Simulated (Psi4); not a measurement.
**InSiH3ClO (SMILES [SiH3][O][In][Cl]) at UB3LYP/def2-SVP (core potential)**

Aim: the vertical doublet–quartet gap of InSiH3ClO at UB3LYP/def2-SVP (core potential), from 2 runs. Input form: a Python script.

Program for the calculation: Psi4 1.11.

1 further run of the same task is left out (set aside as unsound or not needed). Runs told in other sessions of the task aren't counted.

## Step 1: The molecule

InSiH3ClO has 7 atoms, charge 0, and is taken as a doublet. As SMILES, `[SiH3][O][In][Cl]`. Geometry: relaxed at PBE0-D4/def2-TZVP. This is one conformer, not always the lowest.

Bond lengths: Si1–O2 1.634 Å, O2–In3 1.993 Å, In3–Cl4 2.351 Å, Si1–H5 1.491 Å, Si1–H6 1.486 Å, Si1–H7 1.491 Å. Angles: Si1–O2–In3 137.3°, O2–In3–Cl4 115.6°, O2–Si1–H5 111.6°, O2–Si1–H6 108.5°, O2–Si1–H7 111.6°, H5–Si1–H6 108.8°, H5–Si1–H7 107.5°, H6–Si1–H7 108.8°.

## Step 2: Energy and forces at UB3LYP/def2-SVP (core potential)

Contents of run.py:

```python
import psi4

psi4.set_memory(2200000000)
psi4.set_num_threads(1)
psi4.set_output_file('psi4.out', False)

geom = psi4.geometry("""
0 2
Si     0.016600     1.144600     0.460800
O      0.203700    -0.441600     0.114500
In    -0.437600    -1.723300    -1.270600
Cl     0.330700    -3.933200    -1.041200
H      0.496200     2.009500    -0.655300
H      0.803700     1.457800     1.681900
H     -1.413400     1.486100     0.709900
units angstrom
symmetry c1
""")

options = {'basis': 'def2-SVP', 'reference': 'uks', 'puream': True, 'e_convergence': 1e-09, 'd_convergence': 1e-08, 'scf_type': 'pk', 'dft_radial_points': 99, 'dft_spherical_points': 590, 'maxiter': 100}
psi4.set_options(options)

result, w = psi4.gradient('b3lyp', return_wfn=True)
psi4.oeprop(w, 'QUADRUPOLE', 'MAYER_INDICES', 'LOWDIN_CHARGES')
print('gradient / Eh bohr^-1')
print(result.np.round(6))
print(f'energy = {w.energy():.10f} Eh')
```

Started as:

```sh
$ python run.py
```

psi4.out:

```text
[...]
    !!!  WARNING: ECP capability is in beta. Please check occupations closely.  !!!
[...]
  Running in c1 symmetry.
[...]
  Nuclear repulsion =  283.742748487817153
[...]
  Multiplicity = 2
[...]
  Nalpha       = 32
  Nbeta        = 31
[...]
    Number of basis functions: 91
[...]
   @UKS iter   1: -1016.42277197117107   -1.00053e+00   9.17658e-03 DIIS/ADIIS
[...]
   @UKS iter  14: -1016.73347659909950   -2.50111e-12   1.83717e-09 DIIS
[...]
   @S^2 Observed:                7.533116259E-01
[...]
  @UKS Final Energy: -1016.73347659909950
   => Energetics <=
    Nuclear Repulsion Energy =            283.7427484878171526
    One-Electron Energy =               -2042.9458480095051982
    Two-Electron Energy =                 803.6527335856899299
    DFT Exchange-Correlation Energy =     -61.1831106631014094
    Empirical Dispersion Energy =           0.0000000000000000
    VV10 Nonlocal Energy =                  0.0000000000000000
    Total Energy =                      -1016.7334765990995038
  UHF NO Occupations:
  HONO-2 :   30  A 1.9994480
  HONO-1 :   31  A 1.9991062
[...]
  -Total Gradient:
     Atom            X                  Y                   Z
    ------   -----------------  -----------------  -----------------
       1        0.001200466441    -0.014305177089    -0.003775126710
       2       -0.005946534652     0.007864572672    -0.005282367072
       3        0.008604127080    -0.001419489731     0.011478294933
       4       -0.004208747636     0.012063756906    -0.001271726170
       5       -0.000701550559    -0.001892152978     0.001220464096
       6       -0.000940564281    -0.001130662020    -0.001746826213
       7        0.001958508054    -0.001177272198    -0.000669275475
[...]
 Multipole Moments:
 ------------------------------------------------------------------------------------
     Multipole            Electronic (a.u.)      Nuclear  (a.u.)        Total (a.u.)
 ------------------------------------------------------------------------------------
 L = 1.  Multiply by 2.5417464519 to convert [e a0] to [Debye]
 Dipole X            :        -18.3477360           17.7941357           -0.5536003
 Dipole Y            :        -22.6393128           23.0309262            0.3916134
 Dipole Z            :        -34.3008029           33.6771639           -0.6236389
 Magnitude           :                                                    0.9212816
 L = 2.  Multiply by 1.3450342976 to convert [e a0^2] to [Debye ang]
 Quadrupole XX       :        -77.9015507           37.3570812          -40.5444695
 Quadrupole XY       :         26.8773047          -26.1095456            0.7677592
[...]
```

The script printed:

```text
gradient / Eh bohr^-1
[[ 0.0012   -0.014305 -0.003775]
 [-0.005947  0.007865 -0.005282]
 [ 0.008604 -0.001419  0.011478]
 [-0.004209  0.012064 -0.001272]
 [-0.000702 -0.001892  0.00122 ]
 [-0.000941 -0.001131 -0.001747]
 [ 0.001959 -0.001177 -0.000669]]
energy = -1016.7334765991 Eh
```

Run time: 31 s. Hardware: 1 thread of AMD EPYC 7R43 (Zen 3), shared host; peak memory 1.1 GiB.

## Step 3: The quartet

Contents of clh3inosi.py:

```python
import psi4

psi4.set_memory(2200000000)
psi4.set_num_threads(1)
psi4.core.set_output_file('output.dat', False)

mol = psi4.geometry("""
0 4
Si     0.016600     1.144600     0.460800
O      0.203700    -0.441600     0.114500
In    -0.437600    -1.723300    -1.270600
Cl     0.330700    -3.933200    -1.041200
H      0.496200     2.009500    -0.655300
H      0.803700     1.457800     1.681900
H     -1.413400     1.486100     0.709900
symmetry c1
""")

psi4.set_options({
    'basis': 'def2-SVP',
    'reference': 'uks',
    'puream': True,
    'e_convergence': 1e-09,
    'd_convergence': 1e-08,
    'scf_type': 'pk',
    'dft_radial_points': 99,
    'dft_spherical_points': 590,
    'maxiter': 100,
})

e_tot, wfn = psi4.gradient('B3LYP', return_wfn=True)
print('gradient / Eh bohr^-1')
print(e_tot.np.round(6))
print(f'energy = {wfn.energy():.10f} Eh')
for k, v in sorted(psi4.core.scalar_variables().items()):
    print(f'{k:45s} {v:18.10f}')
```

Started as:

```sh
$ python clh3inosi.py
```

output.dat:

```text
[...]
    !!!  WARNING: ECP capability is in beta. Please check occupations closely.  !!!
[...]
  Running in c1 symmetry.
[...]
  Nuclear repulsion =  283.742748487817153
[...]
  Multiplicity = 4
[...]
  Nalpha       = 33
  Nbeta        = 30
[...]
    Number of basis functions: 91
[...]
   @UKS iter   1: -1016.15642215411162   -7.34185e-01   9.42959e-03 ADIIS/DIIS
[...]
   @UKS iter  28: -1016.53941323782999   -5.68434e-12   5.48487e-09 DIIS
[...]
   @S^2 Observed:                3.756638513E+00
[...]
  @UKS Final Energy: -1016.53941323782999
   => Energetics <=
    Nuclear Repulsion Energy =            283.7427484878171526
    One-Electron Energy =               -2041.6813232977051484
    Two-Electron Energy =                 802.5080027853031197
    DFT Exchange-Correlation Energy =     -61.1088412132451211
    Empirical Dispersion Energy =           0.0000000000000000
    VV10 Nonlocal Energy =                  0.0000000000000000
    Total Energy =                      -1016.5394132378299901
  UHF NO Occupations:
  HONO-2 :   31  A 1.0000000
  HONO-1 :   32  A 1.0000000
[...]
 Multipole Moments:
 ------------------------------------------------------------------------------------
     Multipole            Electronic (a.u.)      Nuclear  (a.u.)        Total (a.u.)
 ------------------------------------------------------------------------------------
 L = 1.  Multiply by 2.5417464519 to convert [e a0] to [Debye]
 Dipole X            :        -17.8331929           17.7941357           -0.0390572
 Dipole Y            :        -21.8909310           23.0309262            1.1399952
 Dipole Z            :        -33.2960363           33.6771639            0.3811276
 Magnitude           :                                                    1.2026524
[...]
  -Total Gradient:
     Atom            X                  Y                   Z
    ------   -----------------  -----------------  -----------------
       1       -0.007327695818    -0.021084732265    -0.018348006837
       2       -0.016902467648    -0.015984730707    -0.029670201911
       3        0.032310679230     0.001172452569     0.045583425601
       4       -0.013395036934     0.034710318352    -0.005458243589
       5        0.000204419087     0.000638605513     0.005584321279
       6        0.000303555246    -0.001324275966    -0.000069130581
       7        0.004771974637     0.001875424994     0.002330709025
[...]
```

The script printed:

```text
gradient / Eh bohr^-1
[[-7.3280e-03 -2.1085e-02 -1.8348e-02]
 [-1.6902e-02 -1.5985e-02 -2.9670e-02]
 [ 3.2311e-02  1.1720e-03  4.5583e-02]
 [-1.3395e-02  3.4710e-02 -5.4580e-03]
 [ 2.0400e-04  6.3900e-04  5.5840e-03]
 [ 3.0400e-04 -1.3240e-03 -6.9000e-05]
 [ 4.7720e-03  1.8750e-03  2.3310e-03]]
energy = -1016.5394132378 Eh
CURRENT ENERGY                                  -1016.5394132378
CURRENT REFERENCE ENERGY                        -1016.5394132378
DD SOLVATION ENERGY                                 0.0000000000
DFT FUNCTIONAL TOTAL ENERGY                     -1016.5394132378
DFT TOTAL ENERGY                                -1016.5394132378
DFT VV10 ENERGY                                     0.0000000000
DFT XC ENERGY                                     -61.1088412132
GRID ELECTRONS ALPHA                               33.0000003296
GRID ELECTRONS BETA                                30.0000003535
GRID ELECTRONS TOTAL                               63.0000006831
NUCLEAR REPULSION ENERGY                          283.7427484878
ONE-ELECTRON ENERGY                             -2041.6813232977
PCM POLARIZATION ENERGY                             0.0000000000
PE ENERGY                                           0.0000000000
SCF ITERATION ENERGY                            -1016.5394132378
SCF ITERATIONS                                     28.0000000000
SCF TOTAL ENERGY                                -1016.5394132378
TWO-ELECTRON ENERGY                               802.5080027853
XC GRID RADIAL POINTS                              99.0000000000
XC GRID SPHERICAL POINTS                          590.0000000000
XC GRID TOTAL POINTS                           387736.0000000000
```

It took 48 s on 1 thread of AMD EPYC 7R43 (Zen 3), shared host; peak memory 1.1 GiB.

## Step 4: Outcome

At UB3LYP/def2-SVP (core potential):

| quantity | value |
| --- | --- |
| doublet: total energy | -1016.73348 Eh |
| doublet: dipole moment | 2.34 D |
| doublet: HOMO energy (highest over α and β) | -6.69 eV |
| doublet: LUMO energy (lowest over α and β) | -4.55 eV |
| doublet: ⟨S²⟩ | 0.753 |
| doublet: largest force on an atom | 0.763 eV/Å |
| quartet: total energy | -1016.53941 Eh |
| quartet: dipole moment | 3.06 D |
| quartet: HOMO energy (highest over α and β) | -3.00 eV |
| quartet: ⟨S²⟩ | 3.757 |
| quartet: largest force on an atom | 2.874 eV/Å |
| vertical energy of the quartet above the doublet | 5.281 eV |

At this shape the quartet lies 5.28 eV (510 kJ/mol) above the doublet. The largest force (doublet) is 0.76 eV/Å: the shape isn't a stationary point for this species at this level.
